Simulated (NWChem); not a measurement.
# A workflow on the pair CH4AlCl···BNH3Cl

Wanted: a single-point energy (singlet CH7AlBCl2N, TPSS/6-31+G*), then a single-point energy (singlet CH4AlCl, TPSS/6-31+G*), then a single-point energy (singlet BNH3Cl, TPSS/6-31+G*), then the energy (singlet CH4AlCl, TPSS/6-31+G*), then the energy (singlet BNH3Cl, TPSS/6-31+G*) of CH7AlBCl2N and its partners. 

The results are computed with NWChem 7.3.0.

**1. The structure to begin with**

The species is CH7AlBCl2N (13 atoms), meant as a singlet with charge 0. The two molecules were placed rigidly side by side, at 0.8 times their contact distance; the pair isn't optimised.

Bond lengths: C1–Al2 1.938 Å, Al2–Cl3 2.105 Å, N8–B9 1.383 Å, B9–Cl10 1.768 Å, C1–H4 1.095 Å, C1–H5 1.091 Å, C1–H6 1.095 Å, Al2–H7 1.579 Å, N8–H11 1.005 Å, N8–H12 1.006 Å, B9–H13 1.191 Å. Some angles: C1–Al2–Cl3 119.4°, N8–B9–Cl10 119.7°, C1–Al2–H7 124.6°, Cl3–Al2–H7 116.1°, Al2–C1–H4 110.5°, Al2–C1–H5 112.6°, Al2–C1–H6 110.6°, N8–B9–H13 121.5°, Cl10–B9–H13 118.8°, B9–N8–H11 122.2°.

**2. The energy at TPSS/6-31+G(d) (spherical functions) (run 1)**

The input, ch7albcl2n.nw:

```
START ch7albcl2n
TITLE "CH7AlBCl2N TPSS"
memory total 2200 mb

GEOMETRY units atomic noautosym nocenter noautoz
C     -1.36237915     1.00667600    -0.52715800
Al     1.60316806    -0.93917499     0.38576869
Cl     1.29816626    -3.77640979     3.15667411
H     -1.03470064     3.02358070    -0.20004641
H     -3.03705444     0.44486043     0.53713575
H     -1.77792993     0.80031791    -2.54349577
H      4.31076765    -0.55990695    -0.80891616
N      0.97035547     4.99721066    -7.89372617
B      2.73443370     5.02309991    -5.96639450
Cl     1.73361585     5.47601057    -2.81134556
H      1.46141970     4.74572591    -9.71132145
H     -0.89457745     5.22588642    -7.60021391
H      4.92976634     4.74629283    -6.37792016
END

BASIS spherical bse
* library 6-31+G*
END

DFT
xc xtpss03 ctpss03
grid fine
convergence energy 1e-08
iterations 100
mulliken
print low
END

TASK dft energy
```

Run with:

```sh
nwchem ch7albcl2n.nw > ch7albcl2n.out
```

Standard output:

```text
[...]
 d= 0,ls=0.0,diis     1  -1284.8452663402 -1.64D+03  1.02D-02  6.22D-01     7.6
[...]
 d= 0,ls=0.0,diis    10  -1284.9255809325 -1.72D-09  3.00D-07  2.03D-09    63.5
         Total DFT energy =    -1284.925580932535
      One electron energy =    -2474.876845610499
           Coulomb energy =      931.254253470386
    Exchange-Corr. energy =      -94.369317286497
 Nuclear repulsion energy =      353.066328494076
[...]
      Total Density - Mulliken Population Analysis
     ---------------------------------------------
    Atom       Charge   Shell Charges
 -----------   ------   -------------------------------------------------------
    1 C    6     6.91   2.00  0.66  2.11  0.74  1.24  0.06  0.09  0.02
    2 Al  13    12.37   2.00  2.00  5.96  0.87  1.20  0.07 -0.08  0.08  0.09  0.19
    3 Cl  17    17.28   2.00  2.00  5.97  1.39  3.66  0.58  1.64 -0.04  0.07  0.01
    4 H    1     0.79   0.52  0.26
    5 H    1     0.78   0.53  0.25
    6 H    1     0.79   0.53  0.26
    7 H    1     1.12   0.49  0.63
    8 N    7     7.88   2.00  0.77  2.56  0.83  1.55 -0.01  0.17  0.02
    9 B    5     4.79   2.00  0.57  1.47  0.30  0.29  0.06  0.02  0.08
   10 Cl  17    17.12   2.00  2.00  5.97  1.39  3.67  0.58  1.52 -0.06  0.03  0.02
[...]
```

Run time: 64 s. Hardware: 1 thread of Intel Xeon Platinum 8375C at 2.90GHz (Ice Lake), shared host; peak memory 0.13 GiB.

**3. CH4AlCl: a single-point energy at TPSS/6-31+G(d) (spherical functions) (run 2)**

The input, m1.nw:

```
start m1
title "CH4AlCl energy"
memory total 2200 mb

geometry units bohr noautosym nocenter noautoz
  C   -1.36237915   1.00667600  -0.52715800
  Al   1.60316806  -0.93917499   0.38576869
  Cl   1.29816626  -3.77640979   3.15667411
  H   -1.03470064   3.02358070  -0.20004641
  H   -3.03705444   0.44486043   0.53713575
  H   -1.77792993   0.80031791  -2.54349577
  H    4.31076765  -0.55990695  -0.80891616
end

basis spherical bse
  C library 6-31+G*
  Al library 6-31+G*
  Cl library 6-31+G*
  H library 6-31+G*
end

dft
  xc xtpss03 ctpss03
  grid fine
  convergence energy 1e-08
  maxiter 100
  mulliken
  print low
end

task dft energy
```

Run with:

```sh
nwchem m1.nw > m1.out
```

Standard output:

```text
[...]
 d= 0,ls=0.0,diis     1   -743.1901838541 -8.69D+02  1.39D-02  2.66D-01     1.9
[...]
 d= 0,ls=0.0,diis    10   -743.2248750954 -2.20D-10  1.04D-07  3.55D-11    14.8
         Total DFT energy =     -743.224875095370
      One electron energy =    -1276.313241908104
           Coulomb energy =      461.434667718152
    Exchange-Corr. energy =      -53.924620175948
 Nuclear repulsion energy =      125.578319270530
[...]
      Total Density - Mulliken Population Analysis
     ---------------------------------------------
    Atom       Charge   Shell Charges
 -----------   ------   -------------------------------------------------------
    1 C    6     6.93   2.00  0.65  2.11  0.74  1.25  0.08  0.08  0.02
    2 Al  13    12.35   2.00  2.00  5.96  0.87  1.20  0.06 -0.07  0.06  0.07  0.19
    3 Cl  17    17.28   2.00  2.00  5.97  1.39  3.66  0.58  1.63 -0.03  0.07  0.01
    4 H    1     0.78   0.52  0.26
    5 H    1     0.77   0.53  0.24
    6 H    1     0.78   0.52  0.26
    7 H    1     1.11   0.49  0.63
[...]
```

Run time: 15 s. Hardware: 1 thread of Intel Xeon Platinum 8375C at 2.90GHz (Ice Lake), shared host; peak memory 0.12 GiB.

**4. BNH3Cl: a single-point energy at TPSS/6-31+G(d) (spherical functions) (run 3)**

The input, run.nw:

```
start run
title "BClH3N"
memory stack 880 mb heap 220 mb global 1100 mb
charge 0

geometry units angstrom noautosym nocenter noautoz
N      0.513490     2.644410    -4.177180
B      1.447000     2.658110    -3.157280
Cl     0.917390     2.897780    -1.487700
H      0.773350     2.511330    -5.139010
H     -0.473390     2.765420    -4.021860
H      2.608720     2.511630    -3.375050
end

basis "ao basis" spherical bse
N library 6-31+G*
B library 6-31+G*
Cl library 6-31+G*
H library 6-31+G*
end

dft
xc xtpss03 ctpss03
mult 1
grid fine
convergence energy 1e-08
iterations 100
mulliken
noprint "final vectors analysis"
end

task dft energy
```

Run with:

```sh
nwchem run.nw > run.out
```

Standard output:

```text
[...]
          Wavefunction type:  closed shell.
          No. of atoms     :     6
          No. of electrons :    32
[...]
          Charge           :     0
          Spin multiplicity:     1
[...]
          AO basis - number of functions:    64
[...]
              XC Information
              --------------
                  TPSS metaGGA Exchange Functional  1.000
             TPSS03 metaGGA Correlation Functional  1.000
[...]
 d= 0,ls=0.0,diis     1   -541.6609846153 -6.27D+02  1.37D-02  3.54D-01     1.3
[...]
 d= 0,ls=0.0,diis     8   -541.7072054676  7.53D-09  8.93D-06  3.39D-07     7.8
         Total DFT energy =     -541.707205467557
      One electron energy =     -914.348187079917
           Coulomb energy =      327.673138647513
    Exchange-Corr. energy =      -40.430525274088
 Nuclear repulsion energy =       85.398368238935
[...]
      Total Density - Mulliken Population Analysis
     ---------------------------------------------
    Atom       Charge   Shell Charges
 -----------   ------   -------------------------------------------------------
    1 N    7     7.88   2.00  0.77  2.56  0.83  1.54 -0.00  0.17  0.02
    2 B    5     4.80   2.00  0.57  1.47  0.30  0.30  0.05  0.03  0.08
    3 Cl  17    17.13   2.00  2.00  5.97  1.39  3.67  0.58  1.50 -0.05  0.05  0.02
    4 H    1     0.60   0.51  0.09
    5 H    1     0.60   0.51  0.09
    6 H    1     0.98   0.53  0.45
[...]
```

Run time: 8.4 s. Hardware: 1 thread of Intel Xeon Platinum 8375C at 2.90GHz (Ice Lake), shared host; peak memory 0.12 GiB.

**5. CH4AlCl among ghost functions: the energy at TPSS/6-31+G(d) (spherical functions, with ghost functions) (run 4)**

The input, run.nw:

```
start run
title "CH4AlCl TPSS"
memory total 2200 mb

geometry noautosym nocenter noautoz
  C       -0.720940       0.532710      -0.278960
  Al       0.848360      -0.496990       0.204140
  Cl       0.686960      -1.998390       1.670440
  H       -0.547540       1.600010      -0.105860
  H       -1.607140       0.235410       0.284240
  H       -0.940840       0.423510      -1.345960
  H        2.281160      -0.296290      -0.428060
  bqN      0.513490     2.644410    -4.177180
  bqB      1.447000     2.658110    -3.157280
  bqCl     0.917390     2.897780    -1.487700
  bqH      0.773350     2.511330    -5.139010
  bqH     -0.473390     2.765420    -4.021860
  bqH      2.608720     2.511630    -3.375050
end

basis "ao basis" spherical bse
  C library 6-31+G*
  Al library 6-31+G*
  Cl library 6-31+G*
  H library 6-31+G*
  bqN library N 6-31+G*
  bqB library B 6-31+G*
  bqCl library Cl 6-31+G*
  bqH library H 6-31+G*
end

dft
  xc xtpss03 ctpss03
  grid fine
  convergence energy 1e-08
  maxiter 100
  mulliken
  noprint "final vectors analysis"
end

task dft energy
```

Run with:

```sh
nwchem run.nw > run.out
```

Standard output:

```text
[...]
          Wavefunction type:  closed shell.
          No. of atoms     :    13
          No. of electrons :    40
[...]
          Charge           :     0
          Spin multiplicity:     1
[...]
          AO basis - number of functions:   134
[...]
              XC Information
              --------------
                  TPSS metaGGA Exchange Functional  1.000
             TPSS03 metaGGA Correlation Functional  1.000
[...]
 d= 0,ls=0.0,diis     1   -743.1904291239 -8.69D+02  7.97D-03  2.67D-01     6.8
[...]
 d= 0,ls=0.0,diis    10   -743.2251332808 -2.40D-10  5.81D-08  3.87D-11    60.9
         Total DFT energy =     -743.225133280773
      One electron energy =    -1276.310092425011
           Coulomb energy =      461.430557651499
    Exchange-Corr. energy =      -53.923926827269
 Nuclear repulsion energy =      125.578328320007
[...]
      Total Density - Mulliken Population Analysis
     ---------------------------------------------
    Atom       Charge   Shell Charges
 -----------   ------   -------------------------------------------------------
    1 C    6     6.91   2.00  0.65  2.11  0.74  1.25  0.06  0.08  0.02
    2 Al  13    12.37   2.00  2.00  5.96  0.87  1.20  0.07 -0.10  0.08  0.09  0.19
    3 Cl  17    17.27   2.00  2.00  5.97  1.39  3.66  0.58  1.63 -0.04  0.07  0.01
    4 H    1     0.78   0.52  0.26
    5 H    1     0.77   0.53  0.24
    6 H    1     0.78   0.52  0.25
    7 H    1     1.12   0.49  0.63
    8 X    0    -0.00  -0.00  0.00 -0.00 -0.00 -0.00  0.00 -0.00 -0.00
    9 X    0    -0.01  -0.00 -0.00 -0.00  0.00  0.00 -0.00 -0.00  0.00
   10 X    0     0.01   0.00  0.00  0.00  0.00 -0.00 -0.00  0.00  0.01  0.00 -0.00
[...]
```

It took 62 s on 1 thread of Intel Xeon Platinum 8375C at 2.90GHz (Ice Lake), shared host; peak memory 0.13 GiB.

**6. BNH3Cl among ghost functions: a single-point energy at TPSS/6-31+G(d) (spherical functions, with ghost functions) (run 5)**

The input, geom.nw:

```
start geom
title "BClH3N energy"
memory 2200 mb
geometry units angstrom noautosym nocenter noautoz
  N     0.513490    2.644410   -4.177180
  B     1.447000    2.658110   -3.157280
  Cl    0.917390    2.897780   -1.487700
  H     0.773350    2.511330   -5.139010
  H    -0.473390    2.765420   -4.021860
  H     2.608720    2.511630   -3.375050
  bqC     -0.720940     0.532710    -0.278960
  bqAl     0.848360    -0.496990     0.204140
  bqCl     0.686960    -1.998390     1.670440
  bqH     -0.547540     1.600010    -0.105860
  bqH     -1.607140     0.235410     0.284240
  bqH     -0.940840     0.423510    -1.345960
  bqH      2.281160    -0.296290    -0.428060
end
basis spherical bse
  N library 6-31+G*
  B library 6-31+G*
  Cl library 6-31+G*
  H library 6-31+G*
  bqC library C 6-31+G*
  bqAl library Al 6-31+G*
  bqCl library Cl 6-31+G*
  bqH library H 6-31+G*
end
dft
  xc xtpss03 ctpss03
  grid fine
  convergence energy 1e-08
  iterations 100
  mulliken
  noprint "final vectors analysis"
end
task dft energy
```

Run with:

```sh
nwchem geom.nw > geom.out
```

Standard output:

```text
[...]
          Wavefunction type:  closed shell.
          No. of atoms     :    13
          No. of electrons :    32
[...]
          Charge           :     0
          Spin multiplicity:     1
[...]
          AO basis - number of functions:   134
[...]
              XC Information
              --------------
                  TPSS metaGGA Exchange Functional  1.000
             TPSS03 metaGGA Correlation Functional  1.000
[...]
 d= 0,ls=0.0,diis     1   -541.6612518406 -6.27D+02  6.74D-03  3.55D-01     6.5
[...]
 d= 0,ls=0.0,diis     8   -541.7074905658  8.22D-09  4.70D-06  3.58D-07    47.6
         Total DFT energy =     -541.707490565783
      One electron energy =     -914.341880289936
           Coulomb energy =      327.665492125379
    Exchange-Corr. energy =      -40.429470640161
 Nuclear repulsion energy =       85.398368238935
[...]
      Total Density - Mulliken Population Analysis
     ---------------------------------------------
    Atom       Charge   Shell Charges
 -----------   ------   -------------------------------------------------------
    1 N    7     7.88   2.00  0.77  2.56  0.83  1.54 -0.01  0.18  0.02
    2 B    5     4.81   2.00  0.57  1.47  0.30  0.29  0.07  0.03  0.08
    3 Cl  17    17.13   2.00  2.00  5.97  1.39  3.67  0.58  1.51 -0.05  0.05  0.02
    4 H    1     0.60   0.51  0.09
    5 H    1     0.60   0.51  0.09
    6 H    1     0.98   0.53  0.45
    7 X    0     0.01   0.00  0.00  0.00  0.00 -0.00  0.01  0.00 -0.00
    8 X    0    -0.01   0.00  0.00 -0.00  0.00  0.00 -0.00 -0.00 -0.00 -0.00  0.00
    9 X    0     0.00   0.00  0.00 -0.00  0.00 -0.00 -0.00  0.00  0.00 -0.00 -0.00
   10 X    0    -0.00   0.00 -0.00
[...]
```

Wall time 48 s (1 thread of Intel Xeon Platinum 8375C at 2.90GHz (Ice Lake), shared host); peak memory 0.13 GiB.

**7. Summary of results**

| quantity | value |
| --- | --- |
| run 1, TPSS/6-31+G*: total energy | -1284.92558 Eh |
| CH4AlCl: total energy | -743.22488 Eh |
| BNH3Cl: total energy | -541.70721 Eh |
| BNH3Cl: dipole moment | 2.88 D |
| CH4AlCl among ghost functions: total energy | -743.22513 Eh |
| CH4AlCl among ghost functions: dipole moment | 2.05 D |
| BNH3Cl among ghost functions: total energy | -541.70749 Eh |
| BNH3Cl among ghost functions: dipole moment | 2.86 D |
| interaction energy of the rigid parts CH4AlCl and BNH3Cl (parts in their own basis; closest atoms 2.40 Å apart) | 0.177 eV |
| interaction energy of the rigid parts CH4AlCl and BNH3Cl (parts in the whole basis, counterpoise; closest atoms 2.40 Å apart) | 0.192 eV |

**Reading.** The interaction energy of the rigid parts CH4AlCl and BNH3Cl (parts in their own basis; closest atoms 2.40 Å apart) is 0.18 eV (17.1 kJ/mol): the parts repel at this shape. Without counterpoise this holds the superposition error of the basis. The interaction energy of the rigid parts CH4AlCl and BNH3Cl (parts in the whole basis, counterpoise; closest atoms 2.40 Å apart) is 0.19 eV (4.4 kcal/mol): the parts repel at this shape. The basis-set superposition error is 1.4 kJ/mol.
